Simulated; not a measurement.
# PtS2 (3R (MoS2) bulk type): optics runs under varied settings, part 2 of 2

Which of these optics inputs for PtS2 (3R (MoS2) bulk type) end well? Each is run as it stands.

Plane waves, PAW; the settings change from run to run, as each input shows; no spin-orbit coupling unless a run is so named. Earlier steps stand in the parts before.

### Step 3. Input 2

input.yaml reads:

```yaml
crystal:
  lattice:
    - [1.739139234, 1.0040925049, 5.0958703795]
    - [-1.739139234, 1.0040925049, 5.0958703795]
    - [0.0, -2.0081850098, 5.0958703795]
  atoms:
    - { symbol: Pt, position: [-0.0026256459, -0.0026256459, -0.0026256459] }
    - { symbol: S, position: [0.4255983381, 0.4255983381, 0.4255983381] }
    - { symbol: S, position: [0.2436939743, 0.2436939743, 0.2436939743] }
kpoints:
  mp_grid: { grid: [8, 8, 8] }
hamiltonian:
  xc: pbe
scf:
  occupations: { method: fermi_dirac, width: 0.02 }
output:
  optics:
    e_range: [0.5, 15]
    de: 0.05
    sigma: 0.03
    scissors: 0
    scheme: gaussian
    drude_damping: 0.1
    bands: { spectra_wanted_up_to: 15 }
```

Command:

```bash
$ dft run input.yaml --threads 4 --pin off --max-ram 3686MiB --backend cpu --events-out ev --progress --plain --runs-dir out
```

Standard output:

```text
Warning: RAYON_NUM_THREADS=4 ignored (pool sized by the plan → 4); use --threads N
basis.fft_grid_basis auto: the FFT boxes are laid along the combinations [[1, 0, -1], [0, 1, -1], [0, 0, 1]] of the cell's own vectors, 3.478, 3.478 and 5.477 Å long. The dense box has 24×24×40 points. Along the cell's own vectors, as sized, it would have 40×40×40, 2.78 times as many. Of the 6 symmetry operations that the crystal satisfies within crystal.symmetry.tolerance (time reversal apart; of a slab, those that keep its plane) the dense box along the cell's own vectors carries 6, and the one as laid loses 4 of those. basis.fft_grid_basis: typed keeps the cell's own vectors: state it where this run's energies or levels are differenced outside the engine with another run's, or held beside a run that keeps those vectors.
Engine: dft, aarch64-unknown-linux-gnu
Pseudopotentials: kind: paw
Pseudopotential: Pt, paw, valence charge 18, recommended cutoff 420 eV (normal), Pt.paw
Pseudopotential: S, paw, valence charge 6, recommended cutoff 420 eV (normal), S.paw
Functional definition: PBE
  parameter kappa = 0.804
  parameter beta = 0.06672455060314922
  exchange = pbe_x(kappa = kappa, mu = beta*pi^2/3)
  correlation = pbe_c(beta = beta)
Crystal: 3 atoms, lattice volume = 53.392 Å³
Basis set: ecut = 420 eV, 1025 PW (Γ), FFT grids on a1−a3, a2−a3, a3
Bands: 19, of which v1, the nominal top of the filled ones, is band 15 counted from 1 (14 counted from 0)
Symmetry: 6 space group operations
Space group: R3m (ITA 160), of the structure as read, at distance tolerance 3.8e-5 Å
k-points: 65 of 512 (time reversal used)
Non-local potential: Pt, projectors of the file, l = 0: 3, l = 1: 2, l = 2: 2, l = 3: 1
Non-local potential: S, projectors of the file, l = 0: 2, l = 1: 2, l = 2: 2
PAW form: soft (Blöchl's): semilocal exchange-correlation on the pseudo side does not see the compensation charge
PAW one-centre angular grid: Pt, 590 points (default); XC on 64 Gauss nodes
PAW one-centre angular grid: S, 110 points (default); XC on 64 Gauss nodes
Initial density: superposition of atomic densities (neutral atoms: chi_scale 0, normalization atom), corrected by the library's trained network
Initial wavefunctions: pseudopotential atomic-orbital guess
Functional: x = pbe(κ = 0.804, μ = 0.2195149727645171), c = pbe(β = 0.06672455060314922)
SCF iter   1: F=—  HF=-14326.560144 eV  |F-HF|=—  |Δ(HF+E_count)|=         —  Δρ=1.00e-2  dr2=4.18e-2  ethr=1.77e-3  ⟨swp⟩=6.0  Hψ=6387  notcnv=0
preconditioner: auto → Kerker (q_TF=auto, 2.478 Å⁻¹)  [metal: Δε(μ)=0.036 eV  Ē_g=9.023 eV  σ=0.020 eV  W_gap=0.41  n_scr=16 (ndim 8)  ℏωp=23.8 eV  f_vac=0.007  D(μ)=1.39/eV (n_scr^D=8)]
SCF iter   2: F=—  HF=-14326.554678 eV  |F-HF|=—  |Δ(HF+E_count)|=   5.47e-3  Δρ=5.25e-3  dr2=1.28e-2  ethr=1.39e-4  ⟨swp⟩=2.0  Hψ=1912  notcnv=0
SCF iter   3: F=—  HF=-14326.552556 eV  |F-HF|=—  |Δ(HF+E_count)|=   2.12e-3  Δρ=6.24e-4  dr2=3.13e-4  ethr=4.26e-5  ⟨swp⟩=2.8  Hψ=2169  notcnv=0
SCF iter   4: F=—  HF=-14326.552552 eV  |F-HF|=—  |Δ(HF+E_count)|=   3.21e-6  Δρ=1.44e-4  dr2=2.13e-5  ethr=1.04e-6  ⟨swp⟩=2.2  Hψ=1960  notcnv=0
SCF iter   5: F=—  HF=-14326.552545 eV  |F-HF|=—  |Δ(HF+E_count)|=   7.27e-6  Δρ=4.17e-5  dr2=2.64e-6  ethr=7.10e-8  ⟨swp⟩=2.0  Hψ=1874  notcnv=0
SCF iter   6: F=—  HF=-14326.552546 eV  |F-HF|=—  |Δ(HF+E_count)|=   3.82e-7  Δρ=1.49e-5  dr2=2.13e-7  ethr=8.79e-9  ⟨swp⟩=2.2  Hψ=1800  notcnv=0
SCF iter   7: F=—  HF=-14326.552546 eV  |F-HF|=—  |Δ(HF+E_count)|=   1.13e-7  Δρ=3.89e-6  dr2=1.13e-8  ethr=7.09e-10  ⟨swp⟩=2.0  Hψ=1881  notcnv=0
SCF iter   8: F=—  HF=-14326.552546 eV  |F-HF|=—  |Δ(HF+E_count)|=   8.82e-9  Δρ=1.06e-6  dr2=8.01e-10  ethr=3.77e-11  ⟨swp⟩=2.0  Hψ=1887  notcnv=0
SCF iter   9: F=—  HF=-14326.552546 eV  |F-HF|=—  |Δ(HF+E_count)|=  6.15e-10  Δρ=2.69e-7  dr2=3.74e-11  ethr=2.67e-12  ⟨swp⟩=2.0  Hψ=1881  notcnv=0
SCF iter  10: F=-14326.552546 eV  HF=-14326.552546 eV  |F-HF|=9.09e-12  |Δ(HF+E_count)|=  2.00e-11  Δρ=7.98e-8  dr2=4.12e-12  ethr=1.00e-12  ⟨swp⟩=2.2  Hψ=2492  notcnv=0
SCF 1 converged in 10 iterations: F = -14326.552546 eV  dr2 = 4.12e-12
NSCF: frozen V_eff on 65 k-points
Optics k sum: 0 of 65 k-points
[...]
output.optics: what the bands over the 37 summed would add to eps1, eps2 and the energy-loss function is held between a lower and an upper bound (8 Lanczos steps). eps1, eps2 and their loss function (loss_summed_bands) are given on every row as the summed bands alone make them. Along an axis, on a row where the two bounds hold the loss function to about 1 % of the greater of itself and 0.5 % of |1/eps|, its cell (loss_completed) is given, with the completed eps1 and eps2 that it is formed of (a cell that is left empty reads nan in the table and null in the record). The two bounds hold it so along every axis on all 291 rows up to 15.000 eV. The run works to bound the rows up to 15.000 eV and no higher ones: a peak of the loss function over that energy may be left empty with no warning. To have the run work for it, set output.optics.bands.spectra_wanted_up_to to a higher energy. perfect_screening_sum, loss_f_sum_n_eff and, beside carriers, perfect_screening_limit are those of loss_summed_bands: over the bounded function the two sums would run over rows that are not all bounded, and lack what the bands left out lay past the top of the energy grid. Bounded is said of the bands left out alone, which are those that the basis at basis.ecutwfc holds: it says nothing of that cutoff, of the k-point mesh, of what the sum inside its cells errs by (eps2_relative_error), of the factors of all_electron_strengths, nor of how far the SCF is converged. The bands left out are taken at the k-points, and what their mean over the points' cells stands off that by is in neither bound: the run's estimate of it, which the test of a row counts in, is 0.04 % of |eps| at the most among the values given; where the mean stood off by over 0.5 % the points' spread read 0.1 to 3 times that
SCF converged after 10 iterations
Free energy (F): -14326.552546 eV
Harris-Foulkes:  -14326.552546 eV  (|F-HF|=9.09e-12)
Internal energy: -14326.550674 eV  (E = F + TS)
E sigma→0 (E₀):  -14326.551610 eV
Entropy (-TS):   -0.001871 eV (-0.624 meV/atom)
Fermi energy:    11.786819 eV
--- Per-component energies (eV) ---
  E_band       = -293.450200
  E_kinetic    = 848.692113
  E_local      = -2894.705428  (includes V_loc(G=0)·N_el)
  E_nonlocal   = 257.790489
  E_hartree    = 1134.608716
  E_xc         = -454.661391
  E_vxc        = -476.060110  (∫ρ·V_xc dr)
  E_paw        = -10654.444093  (= ΣΔE_a)
  E_vpaw       = -298.384931  (= ΣTr[D̂ρ^β])
  E_aug_tail   = 0.000210  (compensation charges beyond the density's cutoff)
  E_ewald      = -2563.831291
  E_smearing   = -0.001871  (= −TS)
  E_closure    = -0.000000  (closes the sum)
  Σ components = -14326.552546   (vs F -14326.552546, Δ=0.00e0)
--- Band table (eV; the first three rows and the last of 65) ---
  k-point 0: bands = ["-87.4165", "-41.8589", "-41.5377", "-41.5377", "-3.9940", "-0.8977", "3.9183", "6.1887", "6.1887", "7.0653", "7.0653", "9.0472", "11.5705", "11.5705", "12.2553", "12.6216", "12.6216", "14.7040", "18.0779"]
  k-point 1: bands = ["-87.4164", "-41.8584", "-41.5417", "-41.5387", "-3.8192", "-0.9086", "4.1213", "5.9856", "6.3303", "6.9285", "7.0410", "8.9172", "10.6442", "11.7010", "11.8843", "12.3766", "12.8566", "15.5687", "18.5900"]
  k-point 2: bands = ["-87.4162", "-41.8572", "-41.5512", "-41.5412", "-3.3530", "-0.9300", "4.4842", "5.6425", "6.3730", "6.9433", "7.0185", "8.4707", "9.7353", "10.9215", "11.5537", "12.1367", "13.2300", "16.5054", "18.0186"]
  k-point 64: bands = ["-87.4165", "-41.8590", "-41.5378", "-41.5378", "-3.2869", "-2.3175", "6.0277", "6.1402", "6.1402", "7.1208", "7.1208", "8.7903", "9.9279", "11.9808", "11.9808", "12.2165", "12.2165", "15.2390", "18.8296"]
```

Run time: 80 s. Hardware: 4 threads of Arm Neoverse V2, shared host; peak memory 0.92 GiB.

optics.tsv begins:

```
# eps2_relative_error = 0.0025
# drude_weight_relative_error = 0.0072
# drude_damping_ev = 1e-1
# drude_plasma_energy_squared_ev2(xx yy zz xy xz yz) = 9.417283 9.417283 9.888398 0.000000 -0.000000 -0.000000
# drude_plasma_energy_ev(xx yy zz) = 3.068759 3.068759 3.144582
# f_sum_n_eff(xx yy zz) = 19.779933 19.779933 19.918331 of n_electrons = 30.000000
# n_bands = 37
# n_bands_set_by = photon_energy
# valid_up_to_ev = 22.803739
```

The dielectric function from optics.tsv (yy equals xx), one row in 19 (narrow peaks fall between the rows):

```
E (eV)  ε₂ xx  ε₂ zz  ε₁ xx  ε₁ zz
  0.50  64.59  33.99  -7.63   5.65
  1.45  27.44  23.67  -4.06  -2.75
  2.40  13.45  15.13  -2.50  -1.70
  3.35  10.93   8.17  -2.39   0.45
  4.30   3.01   7.80   1.92   7.64
  5.25   7.21  10.67   3.35   0.43
  6.20   6.42  10.60  -0.15  -3.48
  7.15   6.09   5.35  -0.51  -1.49
  8.10   5.89   2.67   0.34   0.47
  9.05   5.11   3.95   0.25  -0.28
 10.00   3.80   3.32  -2.75  -0.73
 10.95   3.01   3.82  -0.58  -0.24
 11.90   3.04   4.53  -1.11  -0.56
 12.85   2.94   3.48  -0.82  -1.26
 13.80   2.38   2.46  -1.49  -1.76
 14.75   1.72   1.47  -1.31  -1.48
```

Tallest peaks of ε₂ (mean of the periodic axes): 56.5 at 0.70 eV, 17.0 at 2.25 eV, 12.1 at 3.05 eV. The bands are partly filled, so the low end hangs on the mesh and the damping.

### Step 4. Input 3

input.yaml, as its differences from that of step 3:

```diff
@@ -10,5 +10,5 @@
 kpoints:
-  mp_grid: { grid: [8, 8, 8] }
+  mp_grid: { grid: [4, 4, 4] }
 hamiltonian:
-  xc: pbe
+  xc: pbesol
 scf:
@@ -17,8 +17,12 @@
   optics:
-    e_range: [0.5, 15]
+    e_range: [0.5, 20]
     de: 0.05
-    sigma: 0.03
+    sigma: 0.15
     scissors: 0
-    scheme: gaussian
+    scheme: fermi_dirac
     drude_damping: 0.1
-    bands: { spectra_wanted_up_to: 15 }
+    bands: scf
+  write_density: true
+  write_potential: true
+  elf: true
+  volumetric_format: npy
```

Command:

```bash
$ dft run input.yaml --threads 4 --pin off --max-ram 3686MiB --backend cpu --events-out ev --progress --plain --runs-dir out
```

Standard output:

```text
Warning: RAYON_NUM_THREADS=4 ignored (pool sized by the plan → 4); use --threads N
basis.fft_grid_basis auto: the FFT boxes are laid along the combinations [[1, -1, 0], [0, 1, 0], [0, -1, 1]] of the cell's own vectors, 3.478, 5.477 and 3.478 Å long. The dense box has 24×40×24 points. Along the cell's own vectors, as sized, it would have 40×40×40, 2.78 times as many. Of the 6 symmetry operations that the crystal satisfies within crystal.symmetry.tolerance (time reversal apart; of a slab, those that keep its plane) the dense box along the cell's own vectors carries 6, and the one as laid loses 4 of those. basis.fft_grid_basis: typed keeps the cell's own vectors: state it where this run's energies or levels are differenced outside the engine with another run's, or held beside a run that keeps those vectors. Those combinations have planes normal to reciprocal vector 3, as the cell's own vectors have. Each planar average written beside output.write_density, output.write_potential has a row for each plane of the box: 24. The volumetric files lie along those combinations, not along the cell's own vectors: a cube or XSF file states them, and fields.json those of NumPy files.
[... 7 set-up lines as earlier in the session ...]
Crystal: 3 atoms, lattice volume = 53.392 Å³
Basis set: ecut = 420 eV, 1025 PW (Γ), FFT grids on a1−a2, a2, −a2+a3
Bands: 19, of which v1, the nominal top of the filled ones, is band 15 counted from 1 (14 counted from 0)
[... 2 set-up lines as earlier in the session ...]
k-points: 13 of 64 (time reversal used)
[... 10 set-up lines as earlier in the session ...]
SCF iter   1: F=—  HF=-14153.320373 eV  |F-HF|=—  |Δ(HF+E_count)|=         —  Δρ=9.96e-3  dr2=7.25e-2  ethr=1.77e-3  ⟨swp⟩=5.8  Hψ=1261  notcnv=0
preconditioner: auto → none  [insulator: Δε(μ)=0.145 eV  Ē_g=8.965 eV  σ=0.020 eV  W_gap=0.74  n_scr=16 (ndim 8)  ℏωp=23.8 eV  f_vac=0.007  D(μ)=1.21/eV (n_scr^D=2)  ε∞_Penn≈8.1]
SCF iter   2: F=—  HF=-14153.307366 eV  |F-HF|=—  |Δ(HF+E_count)|=   1.30e-2  Δρ=4.04e-3  dr2=1.06e-2  ethr=2.42e-4  ⟨swp⟩=2.0  Hψ=404  notcnv=0  defer=1
SCF iter   3: F=—  HF=-14153.305776 eV  |F-HF|=—  |Δ(HF+E_count)|=   1.59e-3  Δρ=6.63e-4  dr2=2.91e-4  ethr=3.55e-5  ⟨swp⟩=2.8  Hψ=416  notcnv=0  defer=1
SCF iter   4: F=—  HF=-14153.305741 eV  |F-HF|=—  |Δ(HF+E_count)|=   3.49e-5  Δρ=2.89e-4  dr2=4.83e-5  ethr=9.70e-7  ⟨swp⟩=2.0  Hψ=362  notcnv=0  defer=1
SCF iter   5: F=—  HF=-14153.305734 eV  |F-HF|=—  |Δ(HF+E_count)|=   6.74e-6  Δρ=6.58e-5  dr2=2.08e-6  ethr=1.61e-7  ⟨swp⟩=2.2  Hψ=350  notcnv=0  defer=1
SCF iter   6: F=—  HF=-14153.305731 eV  |F-HF|=—  |Δ(HF+E_count)|=   3.28e-6  Δρ=1.26e-5  dr2=5.82e-8  ethr=6.93e-9  ⟨swp⟩=2.1  Hψ=351  notcnv=0  defer=1
SCF iter   7: F=—  HF=-14153.305731 eV  |F-HF|=—  |Δ(HF+E_count)|=   1.51e-8  Δρ=3.27e-6  dr2=3.14e-9  ethr=1.94e-10  ⟨swp⟩=2.0  Hψ=373  notcnv=0  defer=1
SCF iter   8: F=—  HF=-14153.305731 eV  |F-HF|=—  |Δ(HF+E_count)|=   1.83e-9  Δρ=5.07e-7  dr2=9.00e-11  ethr=1.05e-11  ⟨swp⟩=2.2  Hψ=368  notcnv=0  defer=1
SCF iter   9: F=-14153.305731 eV  HF=-14153.305731 eV  |F-HF|=5.46e-12  |Δ(HF+E_count)|=  4.37e-11  Δρ=8.42e-8  dr2=3.13e-12  ethr=1.00e-12  ⟨swp⟩=3.3  Hψ=619  notcnv=0
SCF 1 converged in 9 iterations: F = -14153.305731 eV  dr2 = 3.13e-12
Optics k sum: 0 of 13 k-points
[...]
SCF converged after 9 iterations
Free energy (F): -14153.305731 eV
Harris-Foulkes:  -14153.305731 eV  (|F-HF|=5.46e-12)
Internal energy: -14153.304229 eV  (E = F + TS)
E sigma→0 (E₀):  -14153.304980 eV
Entropy (-TS):   -0.001501 eV (-0.500 meV/atom)
Fermi energy:    11.614634 eV
--- Per-component energies (eV) ---
  E_band       = -296.621855
  E_kinetic    = 847.475826
  E_local      = -2897.339939  (includes V_loc(G=0)·N_el)
  E_nonlocal   = 261.493356
  E_hartree    = 1133.854618
  E_xc         = -450.791739
  E_vxc        = -474.865044  (∫ρ·V_xc dr)
  E_paw        = -10484.576143  (= ΣΔE_a)
  E_vpaw       = -301.095552  (= ΣTr[D̂ρ^β])
  E_aug_tail   = 0.000202  (compensation charges beyond the density's cutoff)
  E_ewald      = -2563.831291
  E_core_change = 0.410880  (= ΣΔE_core)
  E_smearing   = -0.001501  (= −TS)
  E_closure    = 0.000000  (closes the sum)
  Σ components = -14153.305731   (vs F -14153.305731, Δ=0.00e0)
--- Band table (eV; the first three rows and the last of 13) ---
  k-point 0: bands = ["-87.5333", "-41.9208", "-41.6250", "-41.6250", "-4.1012", "-0.9741", "3.7724", "6.0748", "6.0748", "6.9560", "6.9560", "8.9612", "11.4670", "11.4670", "12.1755", "12.5320", "12.5320", "14.4863", "17.8391"]
  k-point 1: bands = ["-87.5330", "-41.9191", "-41.6386", "-41.6285", "-3.4514", "-1.0047", "4.3463", "5.5048", "6.2635", "6.8253", "6.9049", "8.3688", "9.6260", "10.8142", "11.4512", "12.0373", "13.1444", "16.3240", "17.7785"]
  k-point 2: bands = ["-87.5327", "-41.9173", "-41.6522", "-41.6320", "-2.6057", "-1.0496", "4.1292", "5.2123", "5.8886", "6.6467", "7.9326", "8.5789", "9.2503", "9.5647", "10.2243", "12.2476", "12.8506", "15.2833", "17.1066"]
  k-point 12: bands = ["-87.5333", "-41.9209", "-41.6250", "-41.6250", "-3.3863", "-2.4184", "5.9195", "6.0261", "6.0261", "7.0119", "7.0119", "8.6639", "9.8363", "11.8830", "11.8830", "12.1207", "12.1207", "15.0409", "18.5711"]
```

It took 11 s on 4 threads of Arm Neoverse V2, shared host; peak memory 0.68 GiB.

From the head of optics.tsv:

```
# eps2_relative_error = 0.0039
# drude_weight_relative_error = 0.1492
# drude_damping_ev = 1e-1
# drude_plasma_energy_squared_ev2(xx yy zz xy xz yz) = 9.659562 9.659562 9.984071 -0.000000 -0.000000 -0.000000
# drude_plasma_energy_ev(xx yy zz) = 3.107984 3.107984 3.159758
# f_sum_n_eff(xx yy zz) = 10.670810 10.670810 10.628239 of n_electrons = 30.000000
# n_bands = 19
# valid_up_to_ev = 3.731543
```

The dielectric function from optics.tsv (yy equals xx), one row in 5 (narrow peaks fall between the rows), cut at 3.7 eV, above which the bands summed leave lines out:

```tsv
E (eV)	ε₂ xx	ε₂ zz	ε₁ xx	ε₁ zz
0.50	63.91	35.41	6.05	5.38
0.75	53.13	37.86	2.80	14.22
1.00	41.72	37.65	-2.84	7.68
1.25	32.35	32.10	-4.82	0.75
1.50	25.83	25.00	-5.75	-2.48
1.75	19.83	19.19	-5.75	-2.49
2.00	15.95	16.08	-3.67	-0.88
2.25	14.61	15.43	-2.57	-0.59
2.50	13.08	13.86	-2.37	-1.88
2.75	12.07	11.29	-1.71	-2.16
3.00	12.04	9.36	-1.89	-1.21
3.25	11.28	8.60	-3.27	-0.28
3.50	9.23	8.03	-4.39	0.24
```

### Step 5. Summary

The summary covers parts 1 to 2.

```tsv
input	settings	ended	result	fault	time
1	PBEsol, 1×1×1, gaussian width 0.25 eV, scissors 0 eV	converged	tallest peak of ε₂: 14.4 at 2.95 eV, under the rise at the low end (18.5 at 2.00 eV) (the range starts at 2.0 eV, above the onset)	the mesh is a single k point	12 s
2	PBE, 8×8×8, gaussian width 0.03 eV, scissors 0 eV	converged	tallest peak of ε₂: 56.5 at 0.70 eV (the range starts at 0.5 eV, above the onset)		80 s
3	PBEsol, 4×4×4, fermi-dirac width 0.15 eV, scissors 0 eV	converged	tallest peak of ε₂: none; ε₂ is largest at the low end of the range (54.4 at 0.50 eV) (complete to 3.7 eV) (the range starts at 0.5 eV, above the onset)		11 s
```

3 converged. These numbers test the settings; they aren't properties of the solid.
